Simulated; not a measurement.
## BGe (charge +1): a test of scalar relativity

Run with the program's Python interface.

The script, `run_x2c.py`:
```python
# -*- coding: utf-8 -*-
import logging
import sys

import dft as az
from ase import Atoms
import numpy as np

logging.basicConfig(stream=sys.stdout, format="%(name)s: %(message)s")
log = logging.getLogger("bge")
log.setLevel(logging.INFO)

SETTINGS = {
    "xc": "b3lyp",
    "net_charge": 1,
}

atoms = Atoms(["Ge", "B"], positions=[
    [0.0, 0.0, 0.0],
    [0.0, 0.0, 2.075],
])
molecule = az.Crystal.molecule_from_ase(atoms)

calc = (
    molecule.calculation()
    .functional(SETTINGS["xc"])
    .charge(SETTINGS["net_charge"])
    .spin("collinear", total=2)
    .forces()
)
sets = {"none": "cc-pVTZ", "scalar": "cc-pVTZ-DK"}
found = {kind: calc.basis(gaussian=basis).pseudopotentials(relativity=kind).run(threads=1, backend="cpu").report for kind, basis in sets.items()}
for kind, each in found.items():
    dipole = 4.803205 * np.linalg.norm(each["charge_distribution"]["dipole_moment_e_ang"])
    log.info(f"{kind:7s} E = {each['free_energy_ev']:.4f} eV  dipole {dipole:.3f} D  largest force component {np.abs(each['forces_ev_ang']).max():.4f} eV/A")
log.info(f"relativity lowers the total energy by {found['none']['free_energy_ev'] - found['scalar']['free_energy_ev']:.3f} eV")
```

```console
$ python run_x2c.py
bge: none    E = -57183.7253 eV  dipole 1.634 D  largest force component 1.2068 eV/A
bge: scalar  E = -57776.6690 eV  dipole 1.583 D  largest force component 1.1752 eV/A
bge: relativity lowers the total energy by 592.944 eV
```

Notes:
- Total energies depend on the basis set; only differences at equal settings carry meaning.
- The geometry is a force-field or estimated start, not a minimum of this method. The basis set changes with the Hamiltonian (a set recontracted for scalar relativity), and most of the change in the total lies in the cores.
- The run takes the species as open-shell (spin multiplicity 3), which needn't be its ground state.
- An ion's dipole depends on the origin; the program takes it about the centre of nuclear charge.
- b3lyp holds the VWN-RPA fit, as in Gaussian; the form of ORCA and Turbomole is b3lyp5.
- The spin state was assumed, and another may lie lower.
- Hardware and time: 19 s on 1 thread of Arm Neoverse V2, on a shared host, peak memory 0.28 GiB.
